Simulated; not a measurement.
# LuAl2Fe2N2O4: two electronic states of one cell

Aim: solve LuAl2Fe2N2O4 (an interface of two films) from each of its saved states, at one geometry and mesh, and see which is lowest and how they differ.

All numbers below are computed with an electronic-structure code (DFT, PBE, with U_eff = 3.76 eV on Fe d, plane waves, PAW).

## (1) Geometry

Cell: a = 3.244 Å, b = 3.310 Å, c = 14.675 Å, α = 89.25°, β = 92.24°, γ = 123.33°. First neighbours, in Å of the first eight atoms: Al1: 4 N at 1.74 to 2.03; Al2: 3 N at 1.87 to 1.99; N3: 4 Al at 1.74 to 1.99; N4: 3 Al at 1.89 to 2.03, 2 Lu at 2.15 to 2.32; Lu5: 3 O at 2.12 to 2.24, 2 N at 2.15 to 2.32, 1 Al at 2.40; Fe6: 4 O at 1.85 to 2.25; Fe7: 4 O at 1.83 to 2.14; O8: 3 Fe at 1.83 to 1.93.

Coordinates:

```
Al N Lu Fe O
1.0
     3.24084   -0.11495   -0.06428
    -1.71997    2.82853    0.02105
    -0.28413   -0.05663   14.67259
Al N Lu Fe O
2 2 1 2 4
Direct
  0.94277 0.72758 0.09693
  0.26775 0.39499 0.25028
  0.94778 0.74645 0.21570
  0.26821 0.38369 0.05830
  0.73728 0.29638 0.95473
  0.05747 0.95908 0.72476
  0.73059 0.29500 0.53800
  0.04653 0.94611 0.55780
  0.72750 0.28234 0.70667
  0.05824 0.95916 0.87794
  0.72153 0.29565 0.39183
```

The states: A, Fe6 up, Fe7 down, O11 down (collinear spin); B, Fe6 up, Fe7 up, O8 up, O11 up (collinear spin). Each run reads its own saved solution as saved_state.

## (2) Run from state A

input.yaml

```yaml
crystal:
  lattice:
    - [3.240844, -0.114947, -0.06428]
    - [-1.719969, 2.828528, 0.021046]
    - [-0.284133, -0.056627, 14.67259]
  atoms:
    - { symbol: Al, position: [0.942773, 0.727578, 0.096933] }
    - { symbol: Al, position: [0.267753, 0.394995, 0.250281] }
    - { symbol: "N", position: [0.947776, 0.746455, 0.215697] }
    - { symbol: "N", position: [0.268208, 0.383692, 0.058303] }
    - { symbol: Lu, position: [0.737275, 0.296382, 0.954734] }
    - { symbol: Fe, position: [0.057474, 0.959083, 0.724762], spin: 4.0 }
    - { symbol: Fe, position: [0.730591, 0.295001, 0.538002], spin: -4.0 }
    - { symbol: O, position: [0.04653, 0.946109, 0.557802] }
    - { symbol: O, position: [0.727495, 0.282337, 0.706671] }
    - { symbol: O, position: [0.058239, 0.959164, 0.877945] }
    - { symbol: O, position: [0.72153, 0.295653, 0.391831] }
kpoints:
  mp_grid: { grid: [7, 6, 2], shift: [0.5, 0.0, 0.0] }
magnetization:
  spin_polarized: true
scf:
  occupations: { method: fermi_dirac }
  lower_state_search: "off"
  max_iter: 200
hamiltonian:
  pseudopotentials: { kind: paw }
  xc: pbe
  hubbard:
    projectors: all-electron-ortho-atomic
    sites: [{ species: Fe, l: d, u_eff: 3.76 }]
basis:
  ecutwfc: 420
  fft_grid_basis: typed
output:
  forces: true
  stress: true
  eigenvalues: true
  populations: true
  elf: true
  write_potential: true
  volumetric_format: npy
  dos:
    e_range: [-12, 8]
    de: 0.05
    projected: { site_lists: { Al: [Al], Fe: [Fe], Lu: [Lu], "N": ["N"], O: [O] } }
checkpoint:
  read: saved_state
```

What it wrote, shortened:

```text
Warning: checkpoint.read: basis.xc_grid differs: saved 1, current 2 (points along each axis for each point of the dense box; where the key is left out runs that use forces, runs that use the stress, dielectric runs by a finite field, finite-displacement phonons, runs of [...]
Warning: RAYON_NUM_THREADS=2 ignored (pool sized by the plan → 2); use --threads N
Al: projections on atomic orbitals take those of the free atom [Ne] 3s2 3p1, of charge +0.00 (hamiltonian.pseudopotentials.projection_atoms); the dataset's partial waves leave at most 3.3e-8 of an orbital's norm unspanned inside its sphere
N: projections on atomic orbitals take those of the free atom [He] 2s2 2p3, of charge +0.00 (hamiltonian.pseudopotentials.projection_atoms); the dataset's partial waves leave at most 9.3e-9 of an orbital's norm unspanned inside its sphere
Lu: projections on atomic orbitals take those of the free atom [Kr 4d10] 4f14 5s2 5p6 5d1 6s2, of charge +0.00 (hamiltonian.pseudopotentials.projection_atoms); the dataset's partial waves leave at most 5.1e-5 of an orbital's norm unspanned inside its sphere
Fe: projections on atomic orbitals take those of the free atom [Ne] 3s2 3p6 3d6 4s2, of charge +0.00 (hamiltonian.pseudopotentials.projection_atoms); the dataset's partial waves leave at most 1.1e-6 of an orbital's norm unspanned inside its sphere
O: projections on atomic orbitals take those of the free atom [He] 2s2 2p4, of charge +0.00 (hamiltonian.pseudopotentials.projection_atoms); the dataset's partial waves leave at most 1.9e-8 of an orbital's norm unspanned inside its sphere
[...]
SCF converged after 20 iterations
Magnetization: -1.3873 μB (47.8064 up, 49.1936 down)
Absolute magnetization: 9.0690 μB (∫|ρ↑−ρ↓|, with the PAW one-centre terms)
Spin contamination: 3.9701 ħ² per cell (⟨S²⟩ above its minimum at these occupations)
[...]
Free energy (F): -27804.273130 eV
[...]
E sigma→0 (E₀):  -27804.226022 eV
Entropy (-TS):   -0.094216 eV (-8.565 meV/atom)
Fermi energy:    10.879870 eV
[...]
--- Forces (eV/Å), atoms counted from 1 ---
  atom   1  Al     0.12429080     1.39098508     2.02719749
  atom   2  Al     0.18915189     0.54396975     3.96964395
  atom   3  N      0.28697376    -0.53660793     1.59495372
  atom   4  N      0.25401611     1.37850460     0.57296169
  atom   5  Lu    -0.25805918    -1.86599421    -6.69895489
  atom   6  Fe    -1.10169567     0.36068268     0.48465134
  atom   7  Fe     0.36146696    -0.99831864    -3.06937532
  atom   8  O     -0.51122311     1.02022506     0.68351415
[...]
--- Stress (GPa, compression-positive) ---
        8.927335       5.269687       2.902671
        5.269643      18.240941       7.561439
        2.902675       7.561394       8.696539
  P = ⅓ Tr σ = 11.9549 GPa (119.549 kbar)
--- Band table (eV; the first three rows and the last of 88) ---
[...]
Occupation matrices written to <dir>
--- Löwdin populations: 11 sites ---
  site symbol       q [e]    m [muB]
     0     Al      2.0049    -0.0023
     1     Al      1.8422     0.0177
     2      N      6.0440    -0.0046
     3      N      5.8347     0.0024
     4     Lu     24.3368     0.0093
     5     Fe     14.7558     3.5691
     6     Fe     14.4827    -3.9685
     7      O      6.9735    -0.4688
     8      O      6.9930     0.1882
     9      O      6.5885     0.0154
    10      O      6.6467    -0.7467
  spilling = 0.005126 (of n_electrons = 97.000000)
```

Wall time 1.7 min (2 threads of an Arm CPU, shared host); peak memory 0.97 GiB.

## (3) State A: levels and charges

States per cell by energy window, from dos.tsv and pdos.tsv (tetrahedra; eV from the Fermi level):

| from | to | total | up | down | Fe d | Lu d | Lu f | N p | O p |
| --- | --- | --- | --- | --- | --- | --- | --- | --- | --- |
| -8.0 | -7.0 | 4.83 | 2.03 | 2.80 | 1.69 | 0.16 | 0.05 | 1.35 | 0.85 |
| -7.0 | -6.0 | 7.29 | 3.62 | 3.67 | 2.68 | 0.33 | 0.38 | 1.52 | 1.72 |
| -6.0 | -5.0 | 19.04 | 10.01 | 9.03 | 1.26 | 0.32 | 11.57 | 1.71 | 3.41 |
| -5.0 | -4.0 | 9.64 | 4.55 | 5.09 | 1.30 | 0.33 | 1.61 | 2.11 | 3.71 |
| -4.0 | -3.0 | 5.23 | 2.69 | 2.55 | 1.27 | 0.11 | 0.31 | 0.91 | 2.35 |
| -3.0 | -2.0 | 3.34 | 1.62 | 1.72 | 0.88 | 0.02 | 0.01 | 0.09 | 2.14 |
| -2.0 | -1.0 | 4.83 | 2.62 | 2.20 | 0.94 | 0.03 | 0.00 | 0.13 | 3.42 |
| -1.0 | 0.0 | 3.34 | 1.62 | 1.72 | 1.09 | 0.15 | 0.00 | 0.03 | 1.82 |
| 0.0 | 1.0 | 2.76 | 2.01 | 0.74 | 0.98 | 0.61 | 0.01 | 0.14 | 0.53 |
| 1.0 | 2.0 | 4.93 | 3.81 | 1.12 | 2.33 | 1.03 | 0.01 | 0.19 | 0.69 |
| 2.0 | 3.0 | 4.14 | 1.98 | 2.16 | 1.76 | 0.68 | 0.00 | 0.18 | 0.44 |
| 3.0 | 4.0 | 4.51 | 1.62 | 2.89 | 1.36 | 0.63 | 0.00 | 0.27 | 0.43 |
| 4.0 | 5.0 | 3.89 | 1.49 | 2.40 | 0.90 | 0.83 | 0.00 | 0.20 | 0.36 |

By element, from the tables in the log (a charge is positive for electrons lost): Löwdin charges also hold the electrons that the projection spills.

| element | atoms | Löwdin charge (e) | sphere moment, size (μB) |
| --- | --- | --- | --- |
| Al | 2 | +0.99 to +1.16 | 0.00 |
| N | 2 | -1.04 to -0.83 | 0.00 |
| Lu | 1 | +0.66 | 0.00 |
| Fe | 2 | +1.25 to +1.52 | 3.12 to 3.62 |
| O | 4 | -0.99 to -0.59 | 0.01 to 0.63 |

Löwdin charges rest on a small set of atomic orbitals that misses 0.5 % of the electrons, so they need not add up to the cell's charge and can differ from Bader's even in sign.

Occupation eigenvalues of the Hubbard shells:

| atom | shell | spin | eigenvalues |
| --- | --- | --- | --- |
| Fe6 | d | up | 0.96 0.98 0.98 0.99 1.00 |
| Fe6 | d | down | 0.06 0.08 0.11 0.12 0.96 |
| Fe7 | d | up | 0.14 0.14 0.18 0.21 0.28 |
| Fe7 | d | down | 0.99 0.99 0.99 1.00 1.00 |

The main site moments: Fe6 up, Fe7 down, O11 down.

## (4) State B: the run

input.yaml

```yaml
crystal:
  lattice:
    - [3.240844, -0.114947, -0.06428]
    - [-1.719969, 2.828528, 0.021046]
    - [-0.284133, -0.056627, 14.67259]
  atoms:
    - { symbol: Al, position: [0.942773, 0.727578, 0.096933], spin: 0.0 }
    - { symbol: Al, position: [0.267753, 0.394995, 0.250281], spin: 0.0 }
    - { symbol: "N", position: [0.947776, 0.746455, 0.215697], spin: 0.0 }
    - { symbol: "N", position: [0.268208, 0.383692, 0.058303], spin: 0.0 }
    - { symbol: Lu, position: [0.737275, 0.296382, 0.954734], spin: 0.0 }
    - { symbol: Fe, position: [0.057474, 0.959083, 0.724762], spin: 4.0 }
    - { symbol: Fe, position: [0.730591, 0.295001, 0.538002], spin: 4.0 }
    - { symbol: O, position: [0.04653, 0.946109, 0.557802], spin: 0.0 }
    - { symbol: O, position: [0.727495, 0.282337, 0.706671], spin: 0.0 }
    - { symbol: O, position: [0.058239, 0.959164, 0.877945], spin: 0.0 }
    - { symbol: O, position: [0.72153, 0.295653, 0.391831], spin: 0.0 }
kpoints:
  mp_grid: { grid: [7, 6, 2], shift: [0.5, 0.0, 0.0] }
magnetization:
  spin_polarized: true
scf:
  occupations: { method: fermi_dirac }
  lower_state_search: "off"
  max_iter: 200
hamiltonian:
  pseudopotentials: { kind: paw }
  xc: pbe
  hubbard:
    projectors: all-electron-ortho-atomic
    sites: [{ species: Fe, l: d, u_eff: 3.76 }]
basis:
  ecutwfc: 420
  fft_grid_basis: typed
output:
  forces: true
  stress: true
  eigenvalues: true
  populations: true
  elf: true
  write_potential: true
  volumetric_format: npy
  dos:
    e_range: [-12, 8]
    de: 0.05
    projected: { site_lists: { Al: [Al], Fe: [Fe], Lu: [Lu], "N": ["N"], O: [O] } }
checkpoint:
  read: saved_state
```

What it wrote, shortened:

```text
Warning: checkpoint.read: basis.xc_grid differs: saved 1, current 2 (points along each axis for each point of the dense box; where the key is left out runs that use forces, runs that use the stress, dielectric runs by a finite field, finite-displacement phonons, runs of [...]
Warning: RAYON_NUM_THREADS=2 ignored (pool sized by the plan → 2); use --threads N
Al: projections on atomic orbitals take those of the free atom [Ne] 3s2 3p1, of charge +0.00 (hamiltonian.pseudopotentials.projection_atoms); the dataset's partial waves leave at most 3.3e-8 of an orbital's norm unspanned inside its sphere
N: projections on atomic orbitals take those of the free atom [He] 2s2 2p3, of charge +0.00 (hamiltonian.pseudopotentials.projection_atoms); the dataset's partial waves leave at most 9.3e-9 of an orbital's norm unspanned inside its sphere
[...]
  atom   2  Al     0.18991033     0.54366322     3.96900253
  atom   3  N      0.28756869    -0.53665782     1.59673170
  atom   4  N      0.25411191     1.37983970     0.57662647
  atom   5  Lu    -0.25750239    -1.86685784    -6.70032973
  atom   6  Fe    -1.13927553     0.24474661     0.41590892
  atom   7  Fe     0.37373259    -1.01424448    -2.99598740
  atom   8  O     -0.52316439     1.03107846     0.54915889
[...]
--- Stress (GPa, compression-positive) ---
        9.033454       5.330027       2.857280
        5.330153      18.252542       7.557414
        2.857253       7.557351       8.878642
  P = ⅓ Tr σ = 12.0549 GPa (120.549 kbar)
--- Band table (eV; the first three rows and the last of 88) ---
[...]
Occupation matrices written to <dir>
--- Löwdin populations: 11 sites ---
  site symbol       q [e]    m [muB]
     0     Al      2.0049    -0.0032
     1     Al      1.8423    -0.0173
     2      N      6.0439     0.0053
     3      N      5.8347     0.0035
     4     Lu     24.3366     0.0109
     5     Fe     14.7520     3.5850
     6     Fe     14.4794     3.9751
     7      O      6.9766     0.5173
     8      O      6.9964     0.2853
     9      O      6.5887     0.0173
    10      O      6.6462     0.7490
  spilling = 0.005135 (of n_electrons = 97.000000)
```

It took 2.3 min on 2 threads of an Arm CPU, shared host; peak memory 0.95 GiB.

## (5) What state B looks like

Counts of states in windows (eV from the Fermi level; tetrahedra), total and projected:

| from | to | total | up | down | Fe d | Lu d | Lu f | N p | O p |
| --- | --- | --- | --- | --- | --- | --- | --- | --- | --- |
| -8.0 | -7.0 | 4.77 | 3.60 | 1.17 | 1.71 | 0.16 | 0.05 | 1.35 | 0.79 |
| -7.0 | -6.0 | 7.29 | 4.91 | 2.39 | 2.60 | 0.33 | 0.38 | 1.51 | 1.79 |
| -6.0 | -5.0 | 18.78 | 9.07 | 9.73 | 1.18 | 0.32 | 11.54 | 1.71 | 3.30 |
| -5.0 | -4.0 | 9.73 | 4.45 | 5.27 | 1.46 | 0.32 | 1.65 | 2.13 | 3.58 |
| -4.0 | -3.0 | 6.02 | 3.64 | 2.38 | 1.49 | 0.12 | 0.31 | 0.89 | 2.90 |
| -3.0 | -2.0 | 2.73 | 1.95 | 0.77 | 0.67 | 0.02 | 0.01 | 0.10 | 1.74 |
| -2.0 | -1.0 | 4.48 | 3.47 | 1.01 | 0.80 | 0.02 | 0.00 | 0.11 | 3.26 |
| -1.0 | 0.0 | 3.69 | 1.56 | 2.13 | 1.19 | 0.15 | 0.00 | 0.04 | 2.04 |
| 0.0 | 1.0 | 2.71 | 0.80 | 1.91 | 0.94 | 0.61 | 0.01 | 0.14 | 0.53 |
| 1.0 | 2.0 | 5.05 | 0.97 | 4.07 | 2.43 | 1.04 | 0.01 | 0.19 | 0.69 |
| 2.0 | 3.0 | 3.92 | 1.01 | 2.91 | 1.62 | 0.66 | 0.00 | 0.18 | 0.41 |
| 3.0 | 4.0 | 4.64 | 1.51 | 3.12 | 1.43 | 0.66 | 0.00 | 0.28 | 0.45 |
| 4.0 | 5.0 | 3.91 | 1.45 | 2.46 | 0.92 | 0.81 | 0.00 | 0.19 | 0.37 |

Gathered by element (positive charge: electrons given up): Löwdin charges also hold the electrons that the projection spills.

| element | atoms | Löwdin charge (e) | sphere moment, size (μB) |
| --- | --- | --- | --- |
| Al | 2 | +1.00 to +1.16 | 0.00 |
| N | 2 | -1.04 to -0.83 | 0.00 to 0.01 |
| Lu | 1 | +0.66 | 0.00 |
| Fe | 2 | +1.25 to +1.52 | 3.14 to 3.63 |
| O | 4 | -1.00 to -0.59 | 0.01 to 0.64 |

Löwdin charges rest on a small set of atomic orbitals that misses 0.5 % of the electrons, so they need not add up to the cell's charge and can differ from Bader's even in sign.

Occupation eigenvalues of the Hubbard shells:

| atom | shell | spin | eigenvalues |
| --- | --- | --- | --- |
| Fe6 | d | up | 0.96 0.98 0.98 1.00 1.00 |
| Fe6 | d | down | 0.06 0.08 0.11 0.12 0.95 |
| Fe7 | d | up | 0.99 0.99 0.99 1.00 1.00 |
| Fe7 | d | down | 0.13 0.14 0.18 0.22 0.27 |

The main site moments: Fe6 up, Fe7 up, O8 up, O11 up.

## (6) The states side by side

| state | free energy (meV/atom) | largest site moment (μB) | size of the net moment (μB/cell) | gap (eV) | pressure (GPa) | largest force (eV/Å) | SCF cycles |
| --- | --- | --- | --- | --- | --- | --- | --- |
| A | 0.0 | 3.62 | 1.39 | metal | 12.0 | 6.96 | 20 |
| B | 2.0 | 3.63 | 9.20 | metal | 12.1 | 6.96 | 22 |

What this shows: State A lies lowest, 2.0 meV per atom under state B. The atoms are far from rest (forces to 7.0 eV/Å), so order and character hold for this geometry alone. Every run converged, so convergence alone does not show that a state is the lowest.

Caveats: the k mesh is coarse for a cell without a gap.
